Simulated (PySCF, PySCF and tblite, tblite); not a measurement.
**C2H8BNO: a path driven as rotation about a bond, and NMR exchange**

How fast is rotation about a bond in C2H8BNO (`CNBOC`), and when do the exchanging lines merge?

Programs: PySCF 2.14.0 with density-fitted response routines of our own, and tblite 0.8.0. All values are computed, except where a source is named. Atoms count from 0 throughout.

### 1 The molecule as given

13 atoms, charge 0, multiplicity 1; geometry from: force field or distance geometry start.

Bonds of the start (Å): B2–H9 1.18, B2–O3 1.48, C0–H5 1.12, C0–H6 1.11, C0–H7 1.11, C0–N1 1.45, C4–H10 1.12, C4–H11 1.11, C4–H12 1.11, N1–B2 1.53, N1–H8 1.06, O3–C4 1.42.

### 2 GFN2-xTB relaxation, start minimum

Job settings and geometry (Å):

```
{"job": {"xc": "GFN2-xTB", "basis": "xTB", "kind": "relax"}, "charge": 0, "multiplicity": 1}
C     -2.108300     0.353500     0.452800
N     -0.688200     0.165800     0.654700
B     -0.014800    -0.302400    -0.632300
O      1.045000     0.516500    -1.252100
C      2.281400     0.059100    -0.735400
H     -2.615200    -0.590700     0.132500
H     -2.582800     0.689000     1.402100
H     -2.290300     1.155400    -0.300000
H     -0.557100    -0.614400     1.359900
H     -0.382200    -1.298300    -1.157900
H      2.474000    -1.003800    -1.019200
H      2.351900     0.200100     0.362300
H      3.082400     0.670700    -1.193900
```

Started as:

```bash
$ OMP_NUM_THREADS=1 python ens_run.py task.json out
```

This one command runs the whole study; its stages follow in the order run.

Log:

```text
step      E/eV     max force
  0    -450.91930    2.669
  1    -451.12270    1.652
  2    -451.20250    0.775
  3    -451.22648    0.590
  4    -451.25313    0.381
  5    -451.26500    0.469
  6    -451.30412    0.564
  7    -451.32822    0.486
  8    -451.36436    0.648
  9    -451.41632    0.773
 10    -451.49861    1.086
 11    -451.61260    1.321
 12    -451.77046    1.173
 13    -451.85392    1.657
 14    -451.69472    3.353
 15    -451.95683    0.597
 16    -451.98611    0.445
 17    -452.05585    0.402
 18    -452.06834    0.479
 19    -452.07948    0.412
 20    -452.09395    0.387
 21    -452.11996    0.482
 22    -452.14519    0.626
 23    -452.17146    0.517
 24    -452.21302    0.572
 25    -452.24898    0.780
 26    -452.31680    0.916
 27    -452.36814    0.748
 28    -452.42698    0.614
 29    -452.46307    0.597
 30    -452.51241    0.673
 31    -452.52244    0.905
 32    -452.56797    0.510
 33    -452.58621    0.364
 34    -452.60828    0.385
 35    -452.62537    0.372
 36    -452.64742    0.479
 37    -452.66274    0.373
 38    -452.67290    0.262
 39    -452.68157    0.263
 40    -452.69089    0.291
 41    -452.69946    0.277
 42    -452.70836    0.290
 43    -452.71838    0.305
 44    -452.73157    0.300
 45    -452.74854    0.301
 46    -452.76491    0.488
 47    -452.77612    0.224
 48    -452.78417    0.288
 49    -452.78758    0.126
 50    -452.78945    0.162
 51    -452.79041    0.154
 52    -452.79119    0.074
 53    -452.79174    0.054
 54    -452.79212    0.049
 55    -452.79246    0.056
 56    -452.79296    0.064
 57    -452.79355    0.072
 58    -452.79425    0.074
 59    -452.79522    0.098
 60    -452.79691    0.139
 61    -452.80014    0.185
 62    -452.80479    0.244
 63    -452.80955    0.183
 64    -452.81530    0.224
 65    -452.81951    0.338
 66    -452.82135    0.304
 67    -452.82746    0.157
 68    -452.83129    0.223
 69    -452.83453    0.152
 70    -452.83684    0.203
 71    -452.83933    0.172
 72    -452.84244    0.153
 73    -452.84479    0.101
 74    -452.84678    0.136
 75    -452.84882    0.225
 76    -452.85067    0.239
 77    -452.85270    0.199
 78    -452.85430    0.060
 79    -452.85501    0.052
 80    -452.85533    0.061
 81    -452.85575    0.069
 82    -452.85613    0.062
 83    -452.85658    0.053
 84    -452.85724    0.065
 85    -452.85808    0.075
 86    -452.85909    0.074
 87    -452.86009    0.072
 88    -452.86086    0.071
 89    -452.86145    0.067
 90    -452.86217    0.061
 91    -452.86306    0.075
 92    -452.86380    0.066
 93    -452.86417    0.049
 94    -452.86437    0.044
 95    -452.86455    0.043
 96    -452.86499    0.048
 97    -452.86535    0.044
 98    -452.86567    0.035
 99    -452.86580    0.026
100    -452.86588    0.025
101    -452.86596    0.022
102    -452.86605    0.021
103    -452.86612    0.023
104    -452.86620    0.024
105    -452.86633    0.032
106    -452.86657    0.041
107    -452.86699    0.059
108    -452.86770    0.083
109    -452.86865    0.083
110    -452.86954    0.086
111    -452.87010    0.049
112    -452.87027    0.084
113    -452.87063    0.050
114    -452.87087    0.028
115    -452.87106    0.037
116    -452.87119    0.026
117    -452.87128    0.021
118    -452.87135    0.017
119    -452.87137    0.013
120    -452.87140    0.009
121    -452.87141    0.007
122    -452.87141    0.006
123    -452.87142    0.008
124    -452.87143    0.009
125    -452.87144    0.006
126    -452.87144    0.003
127    -452.87144    0.002
```

Relaxing gained 1.952 eV and moved the atoms by 0.84 Å on average (rms).

### 3 Relaxed scan, rotation

Job settings and geometry (Å):

```
{"job": {"xc": "GFN2-xTB", "basis": "xTB", "coordinate": [["t", [1, 2, 3, 4], 0.5], ["t", [9, 2, 3, 4], 0.5]], "kind": "drive"}, "charge": 0, "multiplicity": 1}
C     -2.022281     0.378277     0.479884
N     -0.637609     0.184641     0.123810
B     -0.131994    -0.653944    -0.875104
O      1.188053    -0.787331    -1.156880
C      2.198400    -0.094705    -0.472913
H     -2.642456    -0.243515    -0.161173
H     -2.204504     0.097618     1.522257
H     -2.320828     1.423346     0.348782
H     -0.014943     0.740996     0.690702
H     -0.855769    -1.298118    -1.531808
H      3.155021    -0.393668    -0.905553
H      2.200304    -0.342510     0.594266
H      2.084218     0.989400    -0.582780
```

Log:

```text
point  coordinate     E/eV
  0    -75.500     -452.84221
  1    -60.900     -452.76050
  2    -46.100     -452.64185
  3    -31.100     -452.51323
  4    -15.600     -452.41722
  5      0.000     -452.38172
  6     15.700     -452.42288
  7     31.000     -452.51998
  8     46.000     -452.64370
  9     60.800     -452.74886
 10     75.400     -452.81656
 11     90.000     -452.83553
```

The highest point is number 5, 10.6 kcal/mol above the first.

### 4 Nudged elastic band, leg 1

Changed since step 3:

```diff
@@ -1,2 +1,2 @@
-{"job": {"xc": "GFN2-xTB", "basis": "xTB", "coordinate": [["t", [1, 2, 3, 4], 0.5], ["t", [9, 2, 3, 4], 0.5]], "kind": "drive"}, "charge": 0, "multiplicity": 1}
+{"job": {"xc": "GFN2-xTB", "basis": "xTB", "kind": "neb"}, "charge": 0, "multiplicity": 1}
 C     -2.022281     0.378277     0.479884
```

Log:

```text
image   E - E0 / eV
  0       0.0000
  1       0.0996
  2       0.4905
  3       0.3428
  4       0.0998
  5       0.0463
  6       0.0220
```

The highest point is number 2, 11.3 kcal/mol above the first.

### 5 Saddle search, leg 1

Job settings and geometry (Å):

```
{"job": {"xc": "GFN2-xTB", "basis": "xTB", "kind": "saddle"}, "charge": 0, "multiplicity": 1}
C     -2.209061     0.299830     0.631629
N     -0.835403     0.483583     0.221527
B     -0.082361    -0.363803    -0.587275
O      1.182921    -0.022208    -0.999940
C      2.415881    -0.241015    -0.377950
H     -2.581571    -0.628857     0.205282
H     -2.286633     0.240532     1.721445
H     -2.841562     1.122175     0.285546
H     -0.442811     1.351235     0.558279
H     -0.604135    -1.341398    -0.998665
H      3.106645    -0.671404    -1.111589
H      2.336701    -0.932487     0.466699
H      2.841390     0.703816    -0.014986
```

Log:

```text
step      E/eV     max force
  0    -452.38091   0.0449
  1    -452.38619   0.1144
  2    -452.38401   0.0399
  3    -452.38637   0.0555
  4    -452.38877   0.0940
  5    -452.39200   0.1074
  6    -452.39617   0.0564
  7    -452.40098   0.1588
  8    -452.39856   0.0276
  9    -452.40173   0.0542
 10    -452.39989   0.0227
 11    -452.40166   0.0232
 12    -452.40350   0.0284
 13    -452.40538   0.0292
 14    -452.40721   0.0288
 15    -452.40970   0.0378
 16    -452.41220   0.0289
 17    -452.41530   0.0621
 18    -452.41353   0.0212
 19    -452.41529   0.0262
 20    -452.41700   0.0292
 21    -452.41861   0.0218
 22    -452.42061   0.0393
 23    -452.42239   0.0469
 24    -452.42391   0.0474
 25    -452.42517   0.0426
 26    -452.42645   0.0432
 27    -452.42692   0.0577
 28    -452.42713   0.0064
 29    -452.42601   0.1388
 30    -452.42717   0.0171
 31    -452.42719   0.0000
lowest wavenumbers (cm-1): -239.7 117.8 130.6 162.7 234.4 282.1
```

Point group C1; 1 imaginary mode, 240i cm⁻¹, carried by O3, H9, C4, B2. Steps downhill from it reached both ends.

### 6 DFT refinement, start: PBE0-D3(BJ)/def2-SVP

Job settings and geometry (Å):

```
{"job": {"xc": "PBE0", "basis": "def2-SVP", "kind": "refine"}, "charge": 0, "multiplicity": 1}
C     -2.022281     0.378277     0.479884
N     -0.637609     0.184641     0.123810
B     -0.131994    -0.653944    -0.875104
O      1.188053    -0.787331    -1.156880
C      2.198400    -0.094705    -0.472913
H     -2.642456    -0.243515    -0.161173
H     -2.204504     0.097618     1.522257
H     -2.320828     1.423346     0.348782
H     -0.014943     0.740996     0.690702
H     -0.855769    -1.298118    -1.531808
H      3.155021    -0.393668    -0.905553
H      2.200304    -0.342510     0.594266
H      2.084218     0.989400    -0.582780
```

Log:

```text
step      E/eV     max force
  0     -6407.61262   1.0579
  1     -6407.65886   0.2029
  2     -6407.65985   0.0229
  3     -6407.65987   0.0020
```

Wall time 20 s (1 thread of AMD EPYC 7B13, shared host); peak memory 0.54 GiB.

Gain 0.047 eV; displacement 0.03 Å root mean square.

DFT refinement, saddle of leg 1: PBE0-D3(BJ)/def2-SVP:

Job settings and geometry (Å):

```
{"job": {"xc": "PBE0", "basis": "def2-SVP", "kind": "refine"}, "charge": 0, "multiplicity": 1}
C     -2.168584     0.387376     0.637293
N     -0.818272     0.481988     0.135995
B     -0.085299    -0.479050    -0.549039
O      1.153943    -0.140851    -1.063346
C      2.364868    -0.271051    -0.380674
H     -2.548554    -0.612674     0.441606
H     -2.198223     0.571035     1.715268
H     -2.821952     1.113604     0.145516
H     -0.412620     1.396390     0.280691
H     -0.566308    -1.538059    -0.748529
H      3.156567     0.100165    -1.034658
H      2.573143    -1.319838    -0.131041
H      2.371290     0.310964     0.550918
```

Log:

```text
step      E/eV     max force
  0     -6407.31287   0.9820
  1     -6407.35300   0.2729
  2     -6407.35365   0.1990
  3     -6407.35489   0.1118
  4     -6407.35388   0.1491
  5     -6407.35381   0.1491
  6     -6407.35124   0.1869
  7     -6407.35518   0.0750
  8     -6407.35105   0.2380
  9     -6407.35567   0.0345
 10     -6407.35574   0.0114
```

It took 54 s on 1 thread of AMD EPYC 7B13, shared host; peak memory 0.54 GiB.

Gain 0.043 eV; displacement 0.07 Å root mean square.

DFT refinement, end: PBE0-D3(BJ)/def2-SVP:

Job settings and geometry (Å):

```
{"job": {"xc": "PBE0", "basis": "def2-SVP", "kind": "refine"}, "charge": 0, "multiplicity": 1}
C     -2.353963     0.314804     0.256159
N     -0.936811     0.572948     0.304612
B      0.092107    -0.171924    -0.270884
O      1.359746     0.282503    -0.081204
C      2.485399    -0.366309    -0.601964
H     -2.530844    -0.586210    -0.327098
H     -2.763753     0.165840     1.260422
H     -2.891386     1.145277    -0.212865
H     -0.698258     1.401646     0.827955
H     -0.151447    -1.146776    -0.890048
H      2.215680    -1.255844    -1.179056
H      3.141420    -0.663194     0.222134
H      3.029768     0.326888    -1.250500
```

Log:

```text
step      E/eV     max force
  0     -6407.67653   0.8675
  1     -6407.71543   0.2354
  2     -6407.71747   0.0205
  3     -6407.71749   0.0385
  4     -6407.71759   0.0130
```

Wall time 24 s (1 thread of AMD EPYC 7B13, shared host); peak memory 0.54 GiB.

Relaxing gained 0.041 eV and moved the atoms by 0.04 Å on average (rms).

### 7 Shieldings, start: PBE0/pcSseg-1

Job settings and geometry (Å):

```
{"job": {"kind": "nmr", "xc": "PBE0", "basis": "pcSseg-1", "pop": false}, "charge": 0, "multiplicity": 1}
C     -1.998137     0.379672     0.478384
N     -0.614026     0.193031     0.130408
B     -0.132419    -0.658192    -0.878932
O      1.194871    -0.800926    -1.171411
C      2.179667    -0.098445    -0.475178
H     -2.623882    -0.248567    -0.170429
H     -2.210745     0.093450     1.523496
H     -2.327109     1.425430     0.346075
H      0.032964     0.740558     0.685836
H     -0.911704    -1.309196    -1.537543
H      3.164701    -0.369972    -0.882361
H      2.180491    -0.342972     0.603783
H      2.060941     0.996616    -0.578639
```

Log:

```text
coarse grid: 10368 points
cycle   1  E = -235.5091964379  dE =  4.318e-01  |g| = 5.983e-01  |ddm| = 2.878e+00
cycle   2  E = -235.4386031078  dE =  7.059e-02  |g| = 8.744e-01  |ddm| = 1.096e+00
cycle   3  E = -235.5786854131  dE = -1.401e-01  |g| = 9.449e-02  |ddm| = 6.821e-01
cycle   4  E = -235.5801330205  dE = -1.448e-03  |g| = 3.969e-02  |ddm| = 7.694e-02
cycle   5  E = -235.5804374522  dE = -3.044e-04  |g| = 1.179e-02  |ddm| = 3.020e-02
cycle   6  E = -235.5804674721  dE = -3.002e-05  |g| = 2.082e-03  |ddm| = 8.865e-03
cycle   7  E = -235.5804684166  dE = -9.445e-07  |g| = 3.216e-04  |ddm| = 1.533e-03
final grid: 98800 points
cycle   8  E = -235.6166140147  dE = -3.110e-05  |g| = 1.013e-02  |ddm| = 2.273e-02
cycle   9  E = -235.6165929686  dE =  2.105e-05  |g| = 1.472e-02  |ddm| = 1.385e-02
cycle  10  E = -235.6166346582  dE = -4.169e-05  |g| = 1.631e-03  |ddm| = 8.536e-03
cycle  11  E = -235.6166352460  dE = -5.878e-07  |g| = 1.643e-04  |ddm| = 1.245e-03
cycle  12  E = -235.6166352515  dE = -5.419e-09  |g| = 6.384e-05  |ddm| = 1.702e-04
cycle  13  E = -235.6166352525  dE = -9.962e-10  |g| = 1.320e-05  |ddm| = 6.173e-05
converged SCF energy = -235.6166352525

GIAO shielding tensors (ppm)
atom      isotropic    diamagn.    paramagn.     s11        s22        s33       span
  0 C      151.854     241.263     -89.409    129.260    140.883    185.420     56.161
  1 N      179.061     325.020    -145.959     99.919    217.281    219.983    120.064
  2 B       73.883     198.837    -124.954     48.333     81.358     91.960     43.627
  3 O      245.060     391.801    -146.741    115.374    255.157    364.648    249.273
  4 C      134.070     246.458    -112.388    107.709    112.912    181.588     73.879
  5 H       28.326      28.284       0.042     24.942     27.116     32.920      7.979
  6 H       28.554      27.713       0.841     23.596     26.740     35.326     11.730
  7 H       28.555      27.508       1.047     23.597     26.740     35.326     11.729
  8 H       28.916      36.012      -7.096     21.401     30.497     34.850     13.449
  9 H       27.092      31.036      -3.944     24.509     27.586     29.180      4.671
 10 H       27.561      27.657      -0.095     23.494     25.931     33.259      9.765
 11 H       28.004      30.835      -2.830     24.650     26.090     33.274      8.623
 12 H       28.005      30.626      -2.621     24.647     26.100     33.267      8.620
```

It took 6.9 s on 1 thread of AMD EPYC 7B13, shared host; peak memory 0.6 GiB.

This run: HOMO -7.18 eV, LUMO 1.31 eV; dipole 2.74 D.

(Continued in part 2 of 2.)
